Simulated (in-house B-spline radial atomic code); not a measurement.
# Rh³⁸⁺: parity violation, electron EDM and field shifts

Aim: for Rh³⁸⁺, one electron outside the core [He] 2s2 2p1/2^2, the dipole amplitudes that the weak charge of the nucleus induces, the enhancement of an electron EDM and the field-shift constants, at three levels.

Method: Dirac-Hartree-Fock, RPA and Brueckner orbitals, sums over states, B-spline basis. Code: an in-house B-spline radial atomic code, version 1.

**1. Starting point**

```
element     : rhodium (Z = 45)
charge      : +38
closed core : [He] 2s2 2p1/2^2
nucleus     : mass number 103, rms radius 4.495 fm
note        : closed in jj coupling only
```

**2. The run and its levels**

The run's settings:

```ini
basis_form = 2
Z = 45
core_configuration = [He] 2s2 2p-2
rms_radius = 4.4945
mass_number = 103
speed_of_light = 137.035999084
box_radius = 1.795
lmax = 6
intervals = 56
virtual_cutoff = 4050.0
```

The run is started by

```sh
> python run_mb.py task.json out
```

The program writes no log. Results of the run, from its result record (rounded, main fields):

```text
status: converged
levels_used [hartree]:
  3s1/2: [-92.26738, -92.29537]
  4s1/2: [-50.75032, -50.75893]
  5s1/2: [-32.01376, -32.01768]
  3p1/2: [-90.37146, -90.40127]
  4p1/2: [-49.95152, -49.96006]
  5p1/2: [-31.61109, -31.61489]
  2p3/2: [-205.7737, -205.8657]
  3p3/2: [-88.41669, -88.44433]
  4p3/2: [-49.17889, -49.18834]
  3d3/2: [-86.54751, -86.57879]
  4d3/2: [-48.43927, -48.4488]
  5d3/2: [-30.86482, -30.86923]
  3d5/2: [-85.77895, -85.83962]
  4d5/2: [-48.14275, -48.16316]
  5d5/2: [-30.71603, -30.72569]
lowest_core_excitation [hartree]: 5.77719
```

Run time: 2.8 s. Hardware: 1 thread of Intel Xeon 6975P-C (Granite Rapids), shared host; peak memory 0.17 GiB.

Valence levels (eV):

```
state       DHF  Brueckner   shift
3s1/2  -2510.72   -2511.48  -0.762
4s1/2  -1380.99   -1381.22  -0.234
5s1/2  -871.139   -871.246  -0.107
3p1/2  -2459.13   -2459.94  -0.811
4p1/2  -1359.25   -1359.48  -0.232
5p1/2  -860.182   -860.285  -0.103
2p3/2  -5599.39   -5601.89   -2.50
3p3/2  -2405.94   -2406.69  -0.752
4p3/2  -1338.23   -1338.48  -0.257
```

**3. Weak-charge mixing**

From the result record:

```text
pnc:
  - ["4s1/2", "3s1/2", 0.0026693, 0.0026457, 0.0026413]
  - ["3d3/2", "3s1/2", 0.012882, 0.01282, 0.012822]
  - ["4p1/2", "3p1/2", 0.0026859, 0.0026937, 0.0026963]
  - ["2p3/2", "3p1/2", 0.0013419, 0.0011488, 0.001151]
  - ["5s1/2", "3s1/2", 0.001197, 0.0011593, 0.0011571]
```

Size of E1 per unit weak charge (10⁻¹¹ e bohr):

```
pair of states       DHF       RPA  Brueckner + RPA
 4s1/2 – 3s1/2  0.002669  0.002646         0.002641
 3d3/2 – 3s1/2   0.01288   0.01282          0.01282
 4p1/2 – 3p1/2  0.002686  0.002694         0.002696
 2p3/2 – 3p1/2  0.001342  0.001149         0.001151
 5s1/2 – 3s1/2  0.001197  0.001159         0.001157
```

**4. T-violating constants**

From the result record:

```text
edm:
  - ["3s1/2", 45.359, 45.032, 45.042, -0.22046, -0.21848, -0.21854]
  - ["4s1/2", 84.8, 86.498, 86.437, -0.41279, -0.42032, -0.42002]
  - ["3p1/2", -46.45, -46.179, -46.189, 0.22575, 0.22404, 0.22409]
  - ["4p1/2", -86.254, -88.003, -87.941, 0.41986, 0.42763, 0.42733]
```

Enhancement factor of the electron EDM:

```
state     DHF     RPA  Brueckner + RPA
3s1/2   45.36   45.03            45.04
4s1/2   84.80   86.50            86.44
3p1/2  -46.45  -46.18           -46.19
4p1/2  -86.25  -88.00           -87.94
```

**5. Response to the nuclear radius**

In the record:

```text
field_shift [state, GHz/fm^2 (three levels)]:
  - ["3s1/2", 382.57, 377.01, 376.95]
  - ["4s1/2", 157.21, 154.63, 154.59]
  - ["3p1/2", 8.7565, -9.6326, -9.6308]
  - ["4p1/2", 3.7881, -3.3526, -3.3509]
  - ["2p3/2", 0.0015043, -66.992, -67.029]
  - ["3p3/2", 0.0005, -16.633, -16.642]
  - ["3d3/2", 1.1703e-06, -10.969, -10.98]
  - ["4d3/2", 6.7878e-07, -3.8964, -3.8974]
  - ["3d5/2", 3.6517e-07, -10.498, -10.525]
  - ["4d5/2", 2.0267e-07, -3.7614, -3.7648]
```

Field-shift constants (GHz/fm²):

```
state        DHF     RPA  Brueckner + RPA
3s1/2      382.6   377.0            376.9
4s1/2      157.2   154.6            154.6
3p1/2      8.757  -9.633           -9.631
4p1/2      3.788  -3.353           -3.351
2p3/2   0.001504  -66.99           -67.03
3p3/2  0.0005000  -16.63           -16.64
3d3/2  1.170e-06  -10.97           -10.98
4d3/2  6.788e-07  -3.896           -3.897
```

**6. What came out**

| quantity | value |
| --- | --- |
| E1 (4s1/2 – 3s1/2) per unit weak charge | 0.002641 × 10⁻¹¹ e bohr |
| EDM enhancement, 3s1/2 | 45.04 |
| atomic EDM per C_SP and nucleon, 3s1/2 | -0.2185 × 10⁻²⁰ e cm |
| field shift, 3s1/2 | 376.9 GHz/fm² |

What this shows: For 4s1/2 – 3s1/2 core polarisation (RPA) moves the amplitude by -0.88 % and the Brueckner orbitals by a further -0.17 %. The EDM enhancement of 3s1/2 is 45.0, so in that state the EDM exceeds the electron's own. It is not the lowest valence state computed (2p3/2). These effects come from s and p1/2 electrons at the nucleus and grow steeply with Z. 2p3/2 has no density at the nucleus, so its DHF field shift is near zero; the RPA value, -67.0 GHz/fm², comes from the core's response and has the opposite sign to that of the s states. Breit, QED, the neutron skin and higher orders are left out.
